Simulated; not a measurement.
# HfSnO4: the cell at several levels of theory, part 2 of 3

The system is HfSnO4, tetragonal host, a generated structure that needn't be the ground state.

Plane waves. Earlier steps stand in the parts before.

**3. Relaxation with r2SCAN**

The cell of step 2 is the starting point.

Input file input.yaml:

```yaml
crystal:
  lattice:
    - [3.5997042033, 0.0, 0.0]
    - [0.0, 3.5997042033, 0.0]
    - [0.0, 0.0, 5.4248427896]
  atoms:
    - { symbol: Sn, position: [0.5, 0.5, 0.5] }
    - { symbol: Hf, position: [0.0, 0.0, 0.0] }
    - { symbol: O, position: [0.5, 0.0, 0.6844231017] }
    - { symbol: O, position: [0.0, 0.5, 0.8215577281] }
    - { symbol: O, position: [0.0, 0.5, 0.3155768983] }
    - { symbol: O, position: [0.5, 0.0, 0.1784422719] }
kpoints:
  mp_grid: { grid: [6, 6, 4] }
hamiltonian:
  xc: r2scan
scf:
  occupations: { method: fermi_dirac, width: 0.02 }
relax:
  f_tol: 0.005
  cell: {}
output:
  write_density: true
  write_potential: true
  elf: true
  volumetric_format: npy
```

On the command line:

```console
$ dft run input.yaml --threads 4 --pin off --max-ram 6451MiB --backend cpu --events-out ev --progress --plain --runs-dir out
```

The program printed:

```text
Warning: RAYON_NUM_THREADS=4 ignored (pool sized by the plan → 4); use --threads N
Engine: dft, aarch64-unknown-linux-gnu
Pseudopotentials: kind: paw
Pseudopotential: Sn, paw, valence charge 14, recommended cutoff 500 eV (meta_gga), Sn.paw
Pseudopotential: Hf, paw, valence charge 26, recommended cutoff 500 eV (meta_gga), Hf.paw
Pseudopotential: O, paw, valence charge 6, recommended cutoff 500 eV (meta_gga), O.paw
Functional definition: r2SCAN
  parameter k0 = 0.174
  parameter k1 = 0.065
  parameter a1 = 4.9479
  exchange = r2scan_x(k0 = k0, k1 = k1, a1 = a1)
  correlation = r2scan_c
Crystal: 6 atoms, lattice volume = 70.294 Å³
Basis set: ecut = 500 eV, 1803 PW (Γ), exchange–correlation on 108×108×160 points (64 copies of the dense FFT grid, shifted against one another)
Bands: 39, of which v1, the nominal top of the filled ones, is band 32 counted from 1 (31 counted from 0)
Symmetry: 8 space group operations
Space group: P-4m2 (ITA 115), of the structure as read, at distance tolerance 4.1e-5 Å
k-points: 30 of 144 (time reversal used)
Non-local potential: Sn, projectors of the file, l = 0: 2, l = 1: 2, l = 2: 2, l = 3: 2
Non-local potential: Hf, projectors of the file, l = 0: 3, l = 1: 2, l = 2: 2, l = 3: 3
Non-local potential: O, projectors of the file, l = 0: 2, l = 1: 2, l = 2: 1
PAW form: soft (Blöchl's): semilocal exchange-correlation on the pseudo side does not see the compensation charge
PAW frozen core: Sn, regenerated for the run's functional (the file was generated under x = pbe(κ = 0.804, μ = 0.2195149727645171), c = pbe(β = 0.06672455060314922))
PAW frozen core: Hf, regenerated for the run's functional (the file was generated under x = pbe(κ = 0.804, μ = 0.2195149727645171), c = pbe(β = 0.06672455060314922))
PAW frozen core: O, regenerated for the run's functional (the file was generated under x = pbe(κ = 0.804, μ = 0.2195149727645171), c = pbe(β = 0.06672455060314922))
PAW one-centre angular grid: Sn, 590 points (default); XC on 249 of its mesh's 2787 points in the sphere
PAW one-centre angular grid: Hf, 974 points (default); XC on 160 Gauss nodes
PAW one-centre angular grid: O, 302 points (default); XC on 160 Gauss nodes
Initial density: superposition of atomic densities (neutral atoms: chi_scale 0, normalization atom), corrected by the library's trained network
Initial wavefunctions: pseudopotential atomic-orbital guess
Functional: x = r2scan, c = r2scan; τ floored in thin density (d = 2e-4 eV/Å³)
SCF iter   1: F=—  HF=-24051.809829 eV  |F-HF|=—  |Δ(HF+E_count)|=         —  Δρ=1.10e-2  dr2=7.52e-2  dr2_τ=3.16e-1  ethr=1.77e-3  ⟨swp⟩=6.1  Hψ=4401  notcnv=0
preconditioner: auto → Resta (q_TF=auto, 2.686 Å⁻¹)  ε∞=4.2  [insulator: Δε(μ)=2.418 eV  Ē_g=19.434 eV  σ=0.020 eV  W_gap=1.00  n_scr=20 (ndim 8)  ℏωp=34.9 eV  f_vac=0.046  D(μ)=0.00/eV (n_scr^D=0)  ε∞_Penn≈4.2]
SCF iter   2: F=—  HF=-24051.902890 eV  |F-HF|=—  |Δ(HF+E_count)|=   9.31e-2  Δρ=6.08e-3  dr2=1.70e-2  dr2_τ=2.04e-3  ethr=1.17e-4  ⟨swp⟩=2.2  Hψ=2517  notcnv=0  defer=69
SCF iter   3: F=—  HF=-24051.901770 eV  |F-HF|=—  |Δ(HF+E_count)|=   1.12e-3  Δρ=3.19e-3  dr2=3.43e-3  dr2_τ=4.59e-4  ethr=2.66e-5  ⟨swp⟩=2.0  Hψ=1812  notcnv=0  defer=69
SCF iter   4: F=—  HF=-24051.901413 eV  |F-HF|=—  |Δ(HF+E_count)|=   3.57e-4  Δρ=7.19e-4  dr2=3.37e-4  dr2_τ=7.55e-5  ethr=5.36e-6  ⟨swp⟩=2.0  Hψ=2199  notcnv=0  defer=69
SCF iter   5: F=—  HF=-24051.901377 eV  |F-HF|=—  |Δ(HF+E_count)|=   3.58e-5  Δρ=2.41e-4  dr2=2.48e-5  dr2_τ=5.28e-6  ethr=5.26e-7  ⟨swp⟩=2.0  Hψ=1735  notcnv=0  defer=69
SCF iter   6: F=—  HF=-24051.901375 eV  |F-HF|=—  |Δ(HF+E_count)|=   1.66e-6  Δρ=9.71e-5  dr2=4.48e-6  dr2_τ=7.85e-7  ethr=3.87e-8  ⟨swp⟩=2.0  Hψ=1784  notcnv=0  defer=69
SCF iter   7: F=—  HF=-24051.901376 eV  |F-HF|=—  |Δ(HF+E_count)|=   1.26e-6  Δρ=1.51e-5  dr2=1.39e-7  dr2_τ=1.50e-8  ethr=6.99e-9  ⟨swp⟩=2.0  Hψ=1868  notcnv=0  defer=69
SCF iter   8: F=-24051.901377 eV  HF=-24051.901377 eV  |F-HF|=1.03e-8  |Δ(HF+E_count)|=   5.79e-8  Δρ=5.03e-6  dr2=1.95e-8  dr2_τ=1.06e-9  ethr=1.56e-10  ⟨swp⟩=8.7  Hψ=7441  notcnv=0
SCF 1 converged in 8 iterations: F = -24051.901377 eV  dr2 = 1.95e-8
relax step   1: F+E_penalty+E_count = -24051.90137651 eV  Δ(F+E_penalty+E_count) = +0.000e0 eV  max|allowed force component| = 2.775e-1 eV/Å  Δτ_max = 0.0000 Å  P = -6.955 GPa  Ω = 70.294 Å³  (8 SCF iters, dr2 threshold 1.00e-7 eV, accepted)
Crystal: 6 atoms, lattice volume = 67.294 Å³
Basis set: ecut = 500 eV, 1755 PW (Γ), exchange–correlation on 108×108×160 points (64 copies of the dense FFT grid, shifted against one another)
Initial density: handed on by an earlier stage of this run
Initial wavefunctions: those handed on with the density
iter 1 solved again at ethr=5.16e-5 eV; its pass at ethr=3.10e-3 eV (dr2=3.30e-2 eV) is discarded
SCF iter   1: F=—  HF=-24051.900786 eV  |F-HF|=—  |Δ(HF+E_count)|=         —  Δρ=6.38e-3  dr2=3.26e-2  dr2_τ=1.24e-1  ethr=5.16e-5  ⟨swp⟩=2.2  Hψ=5666  notcnv=0
preconditioner: auto → Resta (q_TF=auto, 2.706 Å⁻¹)  ε∞=4.3  [insulator: Δε(μ)=2.650 eV  Ē_g=19.613 eV  σ=0.020 eV  W_gap=1.00  n_scr=20 (ndim 8)  ℏωp=35.6 eV  f_vac=0.037  D(μ)=0.00/eV (n_scr^D=0)  ε∞_Penn≈4.3]
SCF iter   2: F=—  HF=-24051.957335 eV  |F-HF|=—  |Δ(HF+E_count)|=   5.65e-2  Δρ=3.52e-3  dr2=1.08e-2  dr2_τ=2.99e-4  ethr=5.10e-5  ⟨swp⟩=3.0  Hψ=2129  notcnv=0
SCF iter   3: F=—  HF=-24051.955835 eV  |F-HF|=—  |Δ(HF+E_count)|=   1.50e-3  Δρ=1.73e-3  dr2=1.79e-3  dr2_τ=2.14e-4  ethr=1.68e-5  ⟨swp⟩=2.2  Hψ=2034  notcnv=0
SCF iter   4: F=—  HF=-24051.954845 eV  |F-HF|=—  |Δ(HF+E_count)|=   9.90e-4  Δρ=5.70e-4  dr2=1.86e-4  dr2_τ=2.75e-5  ethr=2.79e-6  ⟨swp⟩=2.1  Hψ=2336  notcnv=0
SCF iter   5: F=—  HF=-24051.954888 eV  |F-HF|=—  |Δ(HF+E_count)|=   4.30e-5  Δρ=2.68e-4  dr2=5.69e-5  dr2_τ=4.53e-6  ethr=2.91e-7  ⟨swp⟩=2.0  Hψ=1769  notcnv=0
SCF iter   6: F=—  HF=-24051.954884 eV  |F-HF|=—  |Δ(HF+E_count)|=   4.22e-6  Δρ=2.22e-4  dr2=2.55e-5  dr2_τ=3.45e-6  ethr=8.90e-8  ⟨swp⟩=2.0  Hψ=2130  notcnv=0
SCF iter   7: F=—  HF=-24051.954880 eV  |F-HF|=—  |Δ(HF+E_count)|=   4.26e-6  Δρ=6.00e-5  dr2=2.10e-6  dr2_τ=1.76e-7  ethr=3.98e-8  ⟨swp⟩=2.0  Hψ=1748  notcnv=0
SCF iter   8: F=-24051.954879 eV  HF=-24051.954879 eV  |F-HF|=1.69e-7  |Δ(HF+E_count)|=   1.28e-7  Δρ=1.88e-5  dr2=2.04e-7  dr2_τ=2.68e-8  ethr=9.37e-10  ⟨swp⟩=9.5  Hψ=9065  notcnv=0
SCF 2 converged in 8 iterations: F = -24051.954879 eV  dr2 = 2.04e-7
  Residual-converged pass: ⟨swp⟩=1.0  Hψ=1290  notcnv=0  max |occ|·‖R‖ = 7.0e-9 eV (tolerance 1.0e-8 eV)  dr2=2.04e-7  dr2_τ=2.68e-8  dr2_onsite=3.04e-7  max |Δocc| = 0.0e0
relax step   2: F+E_penalty+E_count = -24051.95487928 eV  Δ(F+E_penalty+E_count) = -5.350e-2 eV  max|allowed force component| = 5.321e-2 eV/Å  Δτ_max = 0.0220 Å  P = +1.560 GPa  Ω = 67.294 Å³  energy of the carried Pulay correction = +1.453e-3 eV  (8 SCF iters, dr2 threshold 6.00e-7 eV, accepted)
Crystal: 6 atoms, lattice volume = 67.835 Å³
Basis set: ecut = 500 eV, 1771 PW (Γ), exchange–correlation on 108×108×160 points (64 copies of the dense FFT grid, shifted against one another)
iter 1 solved again at ethr=2.07e-6 eV; its pass at ethr=3.10e-3 eV (dr2=1.32e-3 eV) is discarded
SCF iter   1: F=—  HF=-24051.954351 eV  |F-HF|=—  |Δ(HF+E_count)|=         —  Δρ=1.30e-3  dr2=1.32e-3  dr2_τ=4.14e-3  ethr=2.07e-6  ⟨swp⟩=2.1  Hψ=5595  notcnv=0
preconditioner: auto → Resta (q_TF=auto, 2.702 Å⁻¹)  ε∞=4.3  [insulator: Δε(μ)=2.566 eV  Ē_g=19.540 eV  σ=0.020 eV  W_gap=1.00  n_scr=20 (ndim 8)  ℏωp=35.5 eV  f_vac=0.046  D(μ)=0.00/eV (n_scr^D=0)  ε∞_Penn≈4.3]
SCF iter   2: F=—  HF=-24051.957067 eV  |F-HF|=—  |Δ(HF+E_count)|=   2.72e-3  Δρ=7.29e-4  dr2=4.29e-4  dr2_τ=1.22e-5  ethr=2.06e-6  ⟨swp⟩=2.0  Hψ=2063  notcnv=0
SCF iter   3: F=—  HF=-24051.957008 eV  |F-HF|=—  |Δ(HF+E_count)|=   5.86e-5  Δρ=3.24e-4  dr2=6.50e-5  dr2_τ=6.99e-6  ethr=6.71e-7  ⟨swp⟩=2.0  Hψ=1796  notcnv=0
SCF iter   4: F=—  HF=-24051.956961 eV  |F-HF|=—  |Δ(HF+E_count)|=   4.69e-5  Δρ=1.29e-4  dr2=9.07e-6  dr2_τ=9.81e-7  ethr=1.02e-7  ⟨swp⟩=2.0  Hψ=2101  notcnv=0
SCF iter   5: F=—  HF=-24051.956964 eV  |F-HF|=—  |Δ(HF+E_count)|=   2.80e-6  Δρ=6.67e-5  dr2=3.17e-6  dr2_τ=2.68e-7  ethr=1.42e-8  ⟨swp⟩=2.0  Hψ=1850  notcnv=0
SCF iter   6: F=—  HF=-24051.956964 eV  |F-HF|=—  |Δ(HF+E_count)|=   5.82e-7  Δρ=4.22e-5  dr2=9.04e-7  dr2_τ=1.34e-7  ethr=4.96e-9  ⟨swp⟩=2.0  Hψ=1860  notcnv=0
SCF iter   7: F=-24051.956963 eV  HF=-24051.956963 eV  |F-HF|=4.29e-8  |Δ(HF+E_count)|=   1.32e-7  Δρ=1.20e-5  dr2=8.10e-8  dr2_τ=3.62e-9  ethr=9.37e-10  ⟨swp⟩=8.7  Hψ=7684  notcnv=0
SCF 3 converged in 7 iterations: F = -24051.956963 eV  dr2 = 8.10e-8
  Residual-converged pass: ⟨swp⟩=1.0  Hψ=1290  notcnv=0  max |occ|·‖R‖ = 7.0e-9 eV (tolerance 1.0e-8 eV)  dr2=8.10e-8  dr2_τ=3.62e-9  dr2_onsite=1.77e-8  max |Δocc| = 0.0e0
relax step   3: F+E_penalty+E_count = -24051.95696342 eV  Δ(F+E_penalty+E_count) = -2.084e-3 eV  max|allowed force component| = 2.983e-2 eV/Å  Δτ_max = 0.0021 Å  P = -0.093 GPa  Ω = 67.835 Å³  energy of the carried Pulay correction = +1.186e-3 eV  (7 SCF iters, dr2 threshold 6.00e-7 eV, accepted)
[... 7 lines left out ...]
relax step   4: F+E_penalty+E_count = -24051.95716558 eV  Δ(F+E_penalty+E_count) = -2.022e-4 eV  max|allowed force component| = 7.972e-4 eV/Å  Δτ_max = 0.0016 Å  P = -0.129 GPa  Ω = 67.842 Å³  energy of the carried Pulay correction = +1.183e-3 eV  (3 SCF iters, dr2 threshold 6.00e-7 eV, accepted)
[... 9 lines left out ...]
relax step   5: F+E_penalty+E_count = -24051.95712054 eV  Δ(F+E_penalty+E_count) = +4.505e-5 eV  max|allowed force component| = 2.556e-2 eV/Å  Δτ_max = 0.0030 Å  P = +0.140 GPa  Ω = 67.822 Å³  energy of the carried Pulay correction = +1.193e-3 eV  (5 SCF iters, dr2 threshold 1.16e-7 eV, rejected (line search))
[... 13 lines left out ...]
relax step   6: F+E_penalty+E_count = -24051.95721842 eV  Δ(F+E_penalty+E_count) = -5.284e-5 eV  max|allowed force component| = 9.965e-4 eV/Å  Δτ_max = 0.0002 Å  P = -0.014 GPa  Ω = 67.818 Å³  energy of the carried Pulay correction = +1.195e-3 eV  (9 SCF iters, accepted)
Initial wavefunctions: pseudopotential atomic-orbital guess (no wavefunctions were taken with the density)
iter 1 solved again at ethr=4.54e-8 eV; its pass at ethr=3.10e-3 eV (dr2=2.91e-5 eV) is discarded
SCF iter   1: F=—  HF=-24051.955861 eV  |F-HF|=—  |Δ(HF+E_count)|=         —  Δρ=1.12e-4  dr2=7.98e-7  dr2_τ=3.34e-6  ethr=4.54e-8  ⟨swp⟩=3.8  Hψ=7879  notcnv=0
preconditioner: auto → Resta (q_TF=auto, 2.702 Å⁻¹)  ε∞=4.3  [insulator: Δε(μ)=2.578 eV  Ē_g=19.547 eV  σ=0.020 eV  W_gap=1.00  n_scr=20 (ndim 8)  ℏωp=35.5 eV  f_vac=0.045  D(μ)=0.00/eV (n_scr^D=0)  ε∞_Penn≈4.3]
SCF iter   2: F=—  HF=-24051.955861 eV  |F-HF|=—  |Δ(HF+E_count)|=   1.22e-7  Δρ=5.88e-5  dr2=2.30e-7  dr2_τ=2.67e-7  ethr=1.25e-9  ⟨swp⟩=2.0  Hψ=1791  notcnv=0
SCF iter   3: F=—  HF=-24051.955861 eV  |F-HF|=—  |Δ(HF+E_count)|=   4.46e-7  Δρ=9.58e-6  dr2=1.21e-8  dr2_τ=8.86e-9  ethr=3.59e-10  ⟨swp⟩=2.0  Hψ=1861  notcnv=0
SCF iter   4: F=—  HF=-24051.955861 eV  |F-HF|=—  |Δ(HF+E_count)|=   2.25e-9  Δρ=1.54e-6  dr2=1.10e-9  dr2_τ=2.25e-10  ethr=1.90e-11  ⟨swp⟩=2.1  Hψ=2139  notcnv=0
SCF iter   5: F=—  HF=-24051.955861 eV  |F-HF|=—  |Δ(HF+E_count)|=  5.46e-11  Δρ=6.29e-7  dr2=1.42e-10  dr2_τ=2.69e-11  ethr=1.73e-12  ⟨swp⟩=2.0  Hψ=1768  notcnv=0
SCF iter   6: F=-24051.955861 eV  HF=-24051.955861 eV  |F-HF|=7.28e-12  |Δ(HF+E_count)|=  1.02e-10  Δρ=1.28e-7  dr2=7.87e-12  dr2_τ=1.72e-12  ethr=1.00e-12  ⟨swp⟩=6.4  Hψ=5845  notcnv=0
SCF 7 converged in 6 iterations: F = -24051.955861 eV  dr2 = 7.87e-12
relax step   7: F+E_penalty+E_count = -24051.95586112 eV  Δ(F+E_penalty+E_count) = +1.357e-3 eV  max|allowed force component| = 1.009e-3 eV/Å  Δτ_max = 0.0000 Å  P = +0.005 GPa  Ω = 67.818 Å³  stress off target by 2.57e-2 GPa  SCF on the basis re-selected at this cell (its energy is not comparable with the rows above)  (6 SCF iters)
basis re-selected at this cell: Δ(F+E_penalty+E_count) = +1.357e-3 eV, ΔP = +0.019 GPa vs the last step (what re-selecting the basis moved, of the pressure what is left beyond the Pulay correction that the steps carried, after the strain that the cell walked since its last selection, with what the two solves' SCF thresholds leave and, on support functions, any second-order correction that the steps lacked; it is no measure of the basis error at this ecutwfc). This SCF's stress stands 2.57e-2 GPa from its target on what of the cell is left free (relax.cell.stress_tol is 5.00e-2 GPa) and its largest allowed force component is 1.01e-3 eV/Å (relax.f_tol is 5.00e-3 eV/Å): within both
SCF converged after 6 iterations
Free energy (F): -24051.955861 eV
Harris-Foulkes:  -24051.955861 eV  (|F-HF|=7.28e-12)
Internal energy: -24051.955861 eV  (E = F + TS)
E sigma→0 (E₀):  -24051.955861 eV
Fermi energy:    13.389605 eV
--- Per-component energies (eV) ---
  E_band       = -77.847981
  E_kinetic    = 1318.475616
  E_local      = -7659.367716  (includes V_loc(G=0)·N_el)
  E_nonlocal   = -1086.780693
  E_hartree    = 3613.961568
  E_xc         = -949.518200
  E_vxc        = -817.363667  (∫ρ·V_xc dr)
  E_paw        = -11763.753323  (= ΣΔE_a)
  E_vpaw       = 892.027541  (= ΣTr[D̂ρ^β])
  E_aug_tail   = 0.004180  (compensation charges beyond the density's cutoff)
  E_vtau       = 47.233571  (kinetic-family band-sum trace: ∫τ·v_τ [+ j·A + Jᵃ·Aᵃ] dr)
  E_ewald      = -7525.906371
  E_core_change = 0.929078  (= ΣΔE_core)
  E_smearing   = -0.000000  (= −TS)
  E_closure    = 0.000000  (closes the sum)
  Σ components = -24051.955861   (vs F -24051.955861, Δ=0.00e0)
--- Forces (eV/Å), atoms counted from 1 ---
  atom   1  Sn    -0.00000000    -0.00000000     0.00000000
  atom   2  Hf     0.00000000     0.00000000    -0.00000000
  atom   3  O     -0.00000000    -0.00000000     0.00100885
  atom   4  O     -0.00000000    -0.00000000     0.00012028
  atom   5  O     -0.00000000    -0.00000000    -0.00100885
  atom   6  O     -0.00000000    -0.00000000    -0.00012028
  max |Σ_I F_I| component: 9.71e-17 eV/Å
--- Stress (GPa, compression-positive) ---
       -0.005499       0.000000       0.000000
        0.000000      -0.005499       0.000000
        0.000000       0.000000       0.025709
  P = ⅓ Tr σ = 0.0049 GPa (0.049 kbar)
--- Band table (eV; the first three rows and the last of 30) ---
  k-point 0: bands = ["-49.5242", "-17.7361", "-17.5009", "-17.5009", "-9.2981", "-8.6380", "-8.5919", "-8.5919", "-8.3788", "-7.4035", "-5.4502", "-4.8101", "-4.5314", "2.1231", "2.1231", "2.1476", "2.1590", "2.1598", "2.1598", "2.2271", "6.2874", "7.9505", "7.9505", "8.2484", "8.6121", "8.6121", "11.0428", "11.0711", "11.0711", "11.7524", "11.9286", "11.9286", "14.6785", "18.1529", "18.3322", "20.2262", "21.9126", "22.4674", "22.4674"]
  k-point 1: bands = ["-49.5242", "-17.7382", "-17.5009", "-17.5009", "-9.2999", "-8.6370", "-8.5916", "-8.5916", "-8.3788", "-7.1937", "-5.8208", "-4.9274", "-4.3001", "2.1234", "2.1234", "2.1428", "2.1590", "2.1603", "2.1603", "2.2260", "6.8034", "7.6180", "7.6180", "8.5968", "9.1512", "9.1512", "10.0924", "10.8538", "10.8538", "11.1824", "11.9467", "11.9467", "15.4154", "18.1533", "18.3197", "19.6939", "22.0806", "22.0941", "22.0941"]
  k-point 2: bands = ["-49.5242", "-17.7404", "-17.5009", "-17.5009", "-9.3012", "-8.6362", "-8.5913", "-8.5913", "-8.3788", "-6.7954", "-6.3518", "-4.9665", "-4.1750", "2.1238", "2.1238", "2.1388", "2.1590", "2.1608", "2.1608", "2.2243", "7.4267", "7.4267", "7.8287", "8.6679", "9.2232", "9.6858", "9.6858", "10.4514", "10.4974", "10.4974", "11.9678", "11.9678", "16.1812", "17.9293", "18.1536", "19.6013", "21.8333", "21.8333", "22.0044"]
  k-point 29: bands = ["-49.5121", "-17.8294", "-17.8294", "-17.6083", "-9.0358", "-9.0358", "-8.4904", "-8.4804", "-8.4557", "-5.6011", "-5.6011", "-4.4773", "-4.4773", "2.0833", "2.1092", "2.1172", "2.1238", "2.1238", "2.1892", "2.1892", "4.3959", "6.3276", "7.7932", "8.4533", "8.9760", "8.9760", "10.6143", "10.6233", "10.6233", "11.2416", "11.7495", "11.8009", "18.6331", "18.6484", "19.0023", "19.5631", "19.5631", "22.0470", "23.3204"]
--- Relaxed structure (6 steps of the walk, 5 accepted, 1 SCFs on fresh bases) ---
  F+E_penalty+E_count = -24051.95586112 eV   max|allowed force component| = 1.009e-3 eV/Å   (the final SCF, on the basis selected at the relaxed cell)
  cell:  # Å, volume = 67.8178 Å³
    - [3.564292314022193, -3.359673192290422e-34, 1.5879705322935197e-33]
    - [-3.359673192290422e-34, 3.564292314022193, 0.0]
    - [2.3931106573458205e-33, 0.0, 5.338227996916882]
  atoms:
    - { symbol: Sn, position: [0.5, 0.5, 0.5] }
    - { symbol: Hf, position: [1.005260878450504e-34, 2.0598135620820686e-84, -1.2491170418846458e-20] }
    - { symbol: O, position: [0.5, 5.345529420184391e-51, 0.6843683552848159] }
    - { symbol: O, position: [1.8788555711580089e-34, 0.5, 0.8180465336593542] }
    - { symbol: O, position: [1.400259435679493e-35, 0.5, 0.31563164471518407] }
    - { symbol: O, position: [0.5, 5.345529420184391e-51, 0.18195346634064583] }
```

Wall time 29 s (4 threads of Arm Neoverse V2, shared host); peak memory 0.55 GiB.

The steps:

```csv
step,energy change (meV/atom),largest force (eV/Å),pressure (GPa),volume (Å³/atom)
1,0.0,0.2775,-6.96,11.716
2,-8.9,0.0532,1.56,11.216
3,-9.3,0.0298,-0.09,11.306
4,-9.3,0.0008,-0.13,11.307
5*,-9.3,0.0256,0.14,11.304
6,-9.3,0.0010,-0.01,11.303
7,-9.1,0.0010,0.00,11.303
```

A star marks a trial step that the optimiser took back.

Step 7 solves the same cell on a plane-wave basis chosen anew, so the energy can jump there without a move.

The table lists every geometry solved, with passes on a fresh basis, whose energies don't compare exactly with the rows above.

|  | before | after | change |
| --- | --- | --- | --- |
| a (Å) | 3.600 | 3.564 | -0.98 % |
| c (Å) | 5.425 | 5.338 | -1.60 % |
| volume (Å³/atom) | 11.716 | 11.303 | -3.52 % |
| shortest distance (Å) | 2.044 | 2.030 | -0.69 % |
| space group | P-4m2 | P-4m2 | same |

Density in a lattice plane of the grid's cell (edges 3.56 and 5.34 Å, at 0.500 of the third edge), which holds Sn and O.

Values in e/Å³, 12 rows by 8 columns:
```
 2.86  1.36  0.29  0.06  0.03  0.06  0.29  1.36
 7.31  3.58  0.53  0.10  0.05  0.10  0.53  3.58
 4.94  2.27  0.44  0.14  0.11  0.14  0.44  2.27
 0.73  0.48  0.28  0.42  0.69  0.42  0.28  0.48
 0.17  0.19  0.49  3.00  6.85  3.00  0.49  0.19
 0.40  0.36  0.85  6.61 16.28  6.61  0.85  0.36
 2.68  1.44  0.77  2.99  6.85  2.99  0.77  1.44
 7.37  3.68  0.72  0.47  0.69  0.47  0.72  3.68
 5.25  2.29  0.41  0.13  0.11  0.13  0.41  2.29
 0.88  0.49  0.14  0.06  0.05  0.06  0.14  0.49
 0.19  0.13  0.07  0.04  0.03  0.04  0.07  0.13
 0.40  0.26  0.11  0.04  0.02  0.04  0.11  0.26
```
Columns run along the first of these edges and rows up along the second, over one cell in 8 and 12 even steps from the bottom left corner. Atoms in the plane (fractional): Sn at (0.50, 0.50), O at (0.00, 0.82), O at (0.00, 0.32).

ELF in the same plane.

Ten even steps from '0' (0.00) to '9' (0.83):
```
9987531000135789
8999741000147999
4699851000158996
3699841000148996
8999631000136999
9997311111113799
7653112222211356
1111122101221111
1111220000022111
5442210000012244
8874210000012478
8997321101123799
4699522222225996
3589631111136985
8898521000125898
9997310000013799
8763100000001367
2211000000000112
1111000000000111
6553210000012355
```
Columns run along the first of these edges and rows up along the second, over one cell in 16 and 20 even steps from the bottom left corner. Atoms in the plane (fractional): Sn at (0.50, 0.50), O at (0.00, 0.82), O at (0.00, 0.32).

Both are smooth fields of the valence electrons: close to the nuclei they are not physical.

Outside the cores ELF peaks at 0.86 in the shell around O, 0.7 Å from O.

(Part 2 of 3 ends here.)
